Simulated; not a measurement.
# TbMo: from a guess to a relaxed structure, part 3 of 3

The task: take a trial cell of TbMo to zero force and stress.

DFT PBE, scalar-relativistic, plane waves, PAW; 4f electrons in the core of a trivalent norm-conserving potential. The steps go on from the part before.

**6. Relaxation repeated from the relaxed cell**

Input file input.yaml:

```yaml
crystal:
  lattice:
    - [0.0, 3.212698249, 3.212698249]
    - [3.212698249, 0.0, 3.212698249]
    - [3.212698249, 3.212698249, 0.0]
  atoms:
    - { symbol: Tb, position: [0.0, 0.0, 0.0], spin: 0.18 }
    - { symbol: Mo, position: [0.75, 0.75, 0.75], spin: 2.45 }
basis:
  ecutwfc: 690
kpoints:
  mp_grid: { grid: [16, 16, 16] }
hamiltonian:
  xc: pbe
  pseudopotentials:
    kind: paw
    paw: { Tb: "pseudopotentials/pbe/nc/lanthanide_3plus/Tb.nc.paw" }
scf:
  occupations: { method: gaussian, width: 0.1 }
output:
  forces: true
  stress: true
  eigenvalues: true
  populations: true
magnetization:
  spin_polarized: true
relax:
  adjacent_minimum: "off"
  f_tol: 0.01
  max_steps: 80
  cell: { stress_tol: 0.05 }
```

The run is started by

```bash
> dft run input.yaml --threads 1 --pin off --max-ram 2560MiB --backend cpu --events-out ev --progress --plain --runs-dir out
```

The log of the run:

```text
Warning: RAYON_NUM_THREADS=1 ignored (pool sized by the plan → 1); use --threads N
Tb: read from a norm-conserving record beside PAW files; such a site has no one-centre terms, and under a hybrid no exact exchange with its core (scaled_semilocal), whatever hamiltonian.pseudopotentials.frozen_core_exchange says
Engine: dft, x86_64-unknown-linux-gnu
Pseudopotentials: kind: paw
Pseudopotential: Tb, nc, valence charge 11, recommended cutoff 680.284656 eV (normal), <dir>
Pseudopotential: Mo, paw, valence charge 14, recommended cutoff 420 eV (normal), Mo.paw
Functional definition: PBE
  parameter kappa = 0.804
  parameter beta = 0.06672455060314922
  exchange = pbe_x(kappa = kappa, mu = beta*pi^2/3)
  correlation = pbe_c(beta = beta)
Crystal: 2 atoms, lattice volume = 66.319 Å³
Basis set: ecut = 690 eV, 2733 PW (Γ), exchange–correlation on 80×80×80 points (8 copies of the dense FFT grid, shifted against one another)
Bands: 18, of which v1, the nominal top of the filled ones, is band 13 counted from 1 (12 counted from 0)
Symmetry: 24 space group operations
Space group: F-43m (ITA 216), of the structure as read, at distance tolerance 4.0e-5 Å
Magnetic group: BNS 216.74 (UNI 1576), of the structure as read, at distance tolerance 4.0e-5 Å
k-points: 145 of 4096 (time reversal used)
Non-local potential: Tb, projectors of the file, l = 0: 2, l = 1: 2, l = 2: 2, l = 3: 1
Non-local potential: Mo, projectors of the file, l = 0: 3, l = 1: 2, l = 2: 2, l = 3: 1
PAW form: soft (Blöchl's): semilocal exchange-correlation on the pseudo side does not see the compensation charge
PAW one-centre angular grid: Mo, 590 points (default); XC on 64 Gauss nodes
Initial density: superposition of atomic densities (chi_scale 0.1, normalization cell)
Starting moments: Σ|m| = 2.63 μB on 2 of 2 sites
Initial wavefunctions: pseudopotential atomic-orbital guess
Functional: x = pbe(κ = 0.804, μ = 0.2195149727645171), c = pbe(β = 0.06672455060314922)
iter 1 solved again at ethr=2.59e-3 eV; its pass at ethr=3.10e-3 eV (dr2=6.48e-1 eV) is discarded
SCF iter   1: F=—  HF=-6111.734860 eV  |F-HF|=—  |Δ(HF+E_count)|=         —  Δρ=1.76e-2 (↑1.76e-2 ↓1.28e-2)  dr2=6.50e-1  dr2_m=3.26e-2  M=2.796 μB ∫|m|=2.822 μB  β_m=0.30  ethr=2.59e-3  ⟨swp⟩=1.0  Hψ=31779  notcnv=0
Mixer restart at iter 1: flushing history
preconditioner: auto → Kerker (q_TF=auto, 2.319 Å⁻¹)  [metal: Δε(μ)=0.002 eV  Ē_g=3.211 eV  σ=0.100 eV  W_gap=0.01  n_scr=14 (ndim 8)  ℏωp=13.7 eV  f_vac=0.000  D(μ)=3.52/eV (n_scr^D=26)]
spin=Collinear: Kerker preconditioning applied to the charge; magnetization (m = ρ↑ − ρ↓) channel mixes plain (no charge-response kernel on spin).
SCF iter   2: F=—  HF=-6111.554919 eV  |F-HF|=—  |Δ(HF+E_count)|=   1.80e-1  Δρ=1.14e-2 (↑1.14e-2 ↓9.57e-3)  dr2=2.49e-1  dr2_m=2.14e-2  M=2.828 μB ∫|m|=2.870 μB  β_m=0.56  ethr=2.59e-3  ⟨swp⟩=2.0  Hψ=7576  notcnv=0
SCF iter   3: F=—  HF=-6111.524951 eV  |F-HF|=—  |Δ(HF+E_count)|=         —  Δρ=8.27e-3 (↑8.27e-3 ↓5.30e-3)  dr2=2.58e-2  dr2_m=2.54e-2  M=3.030 μB ∫|m|=3.155 μB  β_m=0.56  ethr=9.98e-4  ⟨swp⟩=2.6  Hψ=9751  notcnv=0  defer=1
Mixer restart at iter 3: flushing history
SCF iter   4: F=—  HF=-6111.581773 eV  |F-HF|=—  |Δ(HF+E_count)|=   5.68e-2  Δρ=4.87e-3 (↑4.87e-3 ↓2.15e-3)  dr2=1.96e-2  dr2_m=6.61e-3  M=3.027 μB ∫|m|=3.181 μB  β_m=0.78  ethr=1.03e-4  ⟨swp⟩=2.1  Hψ=8241  notcnv=0  defer=2
SCF iter   5: F=—  HF=-6111.640106 eV  |F-HF|=—  |Δ(HF+E_count)|=   5.83e-2  Δρ=1.20e-3 (↑1.06e-3 ↓1.20e-3)  dr2=6.19e-3  dr2_m=1.44e-4  M=3.018 μB ∫|m|=3.220 μB  β_m=0.89  ethr=7.84e-5  ⟨swp⟩=2.1  Hψ=8698  notcnv=0  defer=71
SCF iter   6: F=—  HF=-6111.639131 eV  |F-HF|=—  |Δ(HF+E_count)|=   9.75e-4  Δρ=4.05e-4 (↑4.05e-4 ↓2.27e-4)  dr2=3.44e-4  dr2_m=1.24e-5  M=3.014 μB ∫|m|=3.223 μB  β_m=0.94  ethr=2.48e-5  ⟨swp⟩=2.0  Hψ=6948  notcnv=0  defer=76
SCF iter   7: F=—  HF=-6111.640682 eV  |F-HF|=—  |Δ(HF+E_count)|=   1.55e-3  Δρ=1.10e-4 (↑9.28e-5 ↓1.10e-4)  dr2=3.63e-5  dr2_m=1.24e-6  M=3.016 μB ∫|m|=3.222 μB  β_m=0.97  ethr=1.38e-6  ⟨swp⟩=3.0  Hψ=8698  notcnv=0  defer=76
[... 1 line left out ...]
SCF iter   9: F=—  HF=-6111.640754 eV  |F-HF|=—  |Δ(HF+E_count)|=   4.75e-6  Δρ=1.52e-5 (↑1.52e-5 ↓7.83e-6)  dr2=3.97e-7  dr2_m=3.31e-8  M=3.016 μB ∫|m|=3.223 μB  β_m=0.99  ethr=1.31e-8  ⟨swp⟩=2.4  Hψ=8567  notcnv=0  defer=76
SCF iter  10: F=—  HF=-6111.640755 eV  |F-HF|=—  |Δ(HF+E_count)|=   5.51e-7  Δρ=3.15e-6 (↑3.15e-6 ↓2.33e-6)  dr2=3.95e-8  dr2_m=3.02e-10  M=3.016 μB ∫|m|=3.223 μB  β_m=1.00  ethr=1.59e-9  ⟨swp⟩=2.8  Hψ=8658  notcnv=0  defer=76
iter 11 did not close the SCF: its close was put off until two iterations running show no level that it waits for move by more than its bar (scf_convergence_deferred on its scf_iter line)
SCF iter  11: F=-6111.640755 eV  HF=-6111.640755 eV  |F-HF|=6.28e-9  |Δ(HF+E_count)|=   2.45e-8  Δρ=1.38e-6 (↑1.38e-6 ↓1.31e-6)  dr2=1.15e-8  dr2_m=1.16e-11  M=3.016 μB ∫|m|=3.223 μB  β_m=1.00  ethr=1.58e-10  ⟨swp⟩=4.9  Hψ=19659  notcnv=0
iter 12 did not close the SCF: its close was put off until two iterations running show no level that it waits for move by more than its bar (scf_convergence_deferred on its scf_iter line)
SCF iter  12: F=-6111.640755 eV  HF=-6111.640755 eV  |F-HF|=5.03e-10  |Δ(HF+E_count)|=  3.52e-10  Δρ=4.50e-7 (↑4.50e-7 ↓3.38e-7)  dr2=8.30e-10  dr2_m=4.22e-12  M=3.016 μB ∫|m|=3.223 μB  β_m=1.00  ethr=4.61e-11  ⟨swp⟩=1.4  Hψ=13239  notcnv=0
SCF iter  13: F=-6111.640755 eV  HF=-6111.640755 eV  |F-HF|=4.55e-12  |Δ(HF+E_count)|=  4.55e-11  Δρ=5.67e-8 (↑4.15e-8 ↓5.67e-8)  dr2=9.98e-12  dr2_m=9.57e-14  M=3.016 μB ∫|m|=3.223 μB  ethr=3.32e-12  ⟨swp⟩=1.0  Hψ=12853  notcnv=0
SCF 1 converged in 13 iterations: F = -6111.640755 eV  dr2 = 9.98e-12
relax step   1: F+E_penalty+E_count = -6111.64075483 eV  Δ(F+E_penalty+E_count) = +0.000e0 eV  max|allowed force component| = 2.961e-16 eV/Å  Δτ_max = 0.0000 Å  P = +0.029 GPa  Ω = 66.319 Å³  (13 SCF iters, dr2 threshold 1.00e-7 eV, accepted)
Initial density: handed on by an earlier stage of this run
Starting moments: Σ|m| = 2.63 μB on 2 of 2 sites; this step starts from the density that it was given
Initial wavefunctions: pseudopotential atomic-orbital guess (no wavefunctions were taken with the density)
iter 1 solved again at ethr=2.89e-8 eV; its pass at ethr=3.10e-3 eV (dr2=7.23e-6 eV) is discarded
SCF iter   1: F=—  HF=-6111.640754 eV  |F-HF|=—  |Δ(HF+E_count)|=         —  Δρ=1.89e-7 (↑1.73e-7 ↓1.89e-7)  dr2=2.95e-11  dr2_m=6.01e-12  M=3.016 μB ∫|m|=3.223 μB  β_m=0.65  ethr=2.89e-8  ⟨swp⟩=4.4  Hψ=42298  notcnv=0
eigensolver tolerance schedule: the retry pair's looser diagonalisation over-reported the residual by 245186.29 of it (diagonalisation noise at an unbounded share of the residual, at the tolerance the schedule requests for it); recorded, not acted on — ethr = c·dr2/N_el stays at c = 1.0e-1
preconditioner: auto → none  [metal: Δε(μ)=0.013 eV  Ē_g=3.416 eV  σ=0.100 eV  W_gap=0.07  n_scr=8 (ndim 8)  ℏωp=13.7 eV  f_vac=0.000  D(μ)=2.27/eV (n_scr^D=14)]
SCF iter   2: F=—  HF=-6111.640755 eV  |F-HF|=—  |Δ(HF+E_count)|=   4.30e-7  Δρ=1.21e-7 (↑1.16e-7 ↓1.21e-7)  dr2=1.52e-11  dr2_m=1.60e-12  M=3.016 μB ∫|m|=3.223 μB  β_m=0.35  ethr=1.00e-12  ⟨swp⟩=3.6  Hψ=12690  notcnv=0
Step cancelled. What follows is not a result of the run: it is the report of the last solve that finished, which converged after 13 SCF iterations.
Magnetization: 3.0159 μB (14.0079 up, 10.9921 down)
Absolute magnetization: 3.2234 μB (∫|ρ↑−ρ↓|, with the PAW one-centre terms)
Spin contamination: 0.1017 ħ² per cell (⟨S²⟩ above its minimum at these occupations)
Per-site moments (μB) at R_I (Å): [(0.1669868267523893, 1.1476897980602105), (2.227257932236523, 1.1476897980602105)]
Free energy (F): -6111.640755 eV
Harris-Foulkes:  -6111.640755 eV  (|F-HF|=4.55e-12)
Internal energy: -6111.629406 eV  (E = F + TS)
E sigma→0 (E₀):  -6111.635080 eV
Entropy (-TS):   -0.011349 eV (-5.675 meV/atom)
Fermi energy:    8.523100 eV
--- Per-component energies (eV) ---
  E_band       = -347.653143
  E_kinetic    = 724.489452
  E_local      = -2185.117036  (includes V_loc(G=0)·N_el)
  E_nonlocal   = 181.315918
  E_hartree    = 750.825324
  E_xc         = -474.161761
  E_vxc        = -422.761853  (∫ρ·V_xc dr)
  E_paw        = -3203.641917  (= ΣΔE_a)
  E_vpaw       = -147.230352  (= ΣTr[D̂ρ^β])
  E_aug_tail   = -0.000003  (compensation charges beyond the density's cutoff)
  E_ewald      = -1905.339382
  E_smearing   = -0.011349  (= −TS)
  E_closure    = 0.000000  (closes the sum)
  Σ components = -6111.640755   (vs F -6111.640755, Δ=0.00e0)
--- Forces (eV/Å), atoms counted from 1 ---
  atom   1  Tb     0.00000000    -0.00000000    -0.00000000
  atom   2  Mo    -0.00000000     0.00000000    -0.00000000
  max |Σ_I F_I| component: 3.70e-16 eV/Å
--- Stress (GPa, compression-positive) ---
        0.029431       0.000000      -0.000000
        0.000000       0.029431       0.000000
        0.000000      -0.000000       0.029431
  P = ⅓ Tr σ = 0.0294 GPa (0.294 kbar)
--- Band table (eV; the first three rows and the last of 290) ---
  k-point 0 ↑: bands = ["-52.1761", "-37.0564", "-26.4465", "-26.4465", "-26.4465", "-13.8599", "-13.8599", "-13.8599", "4.4083", "7.0735", "7.0735", "7.5269", "7.5269", "7.5269", "10.4163", "10.4163", "10.4163", "13.6992"]
  k-point 1 ↑: bands = ["-52.1761", "-37.0566", "-26.4466", "-26.4466", "-26.4461", "-13.8612", "-13.8595", "-13.8595", "4.4651", "7.0414", "7.0414", "7.5159", "7.5704", "7.5704", "10.3241", "10.4264", "10.4264", "13.6749"]
  k-point 2 ↑: bands = ["-52.1760", "-37.0572", "-26.4470", "-26.4470", "-26.4452", "-13.8652", "-13.8585", "-13.8585", "4.6320", "6.9812", "6.9812", "7.4858", "7.6583", "7.6583", "10.0763", "10.4619", "10.4619", "13.6093"]
  k-point 144 ↓: bands = ["-50.6969", "-36.9708", "-24.8051", "-24.8030", "-24.7759", "-13.7706", "-13.7348", "-13.7166", "7.3564", "7.3600", "8.8867", "8.9592", "9.3862", "9.7380", "10.0790", "10.3916", "12.4437", "13.5338"]
End of that report.
Error: SIGTERM received: cancelled by the caller after 2 completed SCF iterations
```

It took 3.8 min on 1 thread of Intel Xeon at 2.50GHz (Skylake/Cascade Lake), shared host.

Time ran out before the run ended; nothing from it is used below.

**7. Results**

This closing draws on all 3 parts. Changes of volume or cell count from the first structure of part 1.

| quantity | value |
| --- | --- |
| symmetry at the end (tolerance 0.05 Å) | space group F-43m (No. 216) |
| conventional cell | a = 6.425 Å, b = 6.425 Å, c = 6.425 Å, α = 90.00°, β = 90.00°, γ = 90.00° |
| volume | 33.16 Å³/atom |
| energy over the elements | +2.42 eV/atom |
| gap on the mesh | none (metal) |
| total moment | 3.02 μB/cell |

The space group F-43m (No. 216) is kept, and the volume per atom grows by 33.7 % from the first guess. With a positive formation energy it can't be a ground state. No finished test with a distortion of lower symmetry is shown, so the end may be a saddle point. Spin-orbit coupling is left out for Tb. The lanthanide's 4f electrons sit in the core of its potential, so it is trivalent by construction and shows no f bands or moments. Other magnetic orders were not searched.

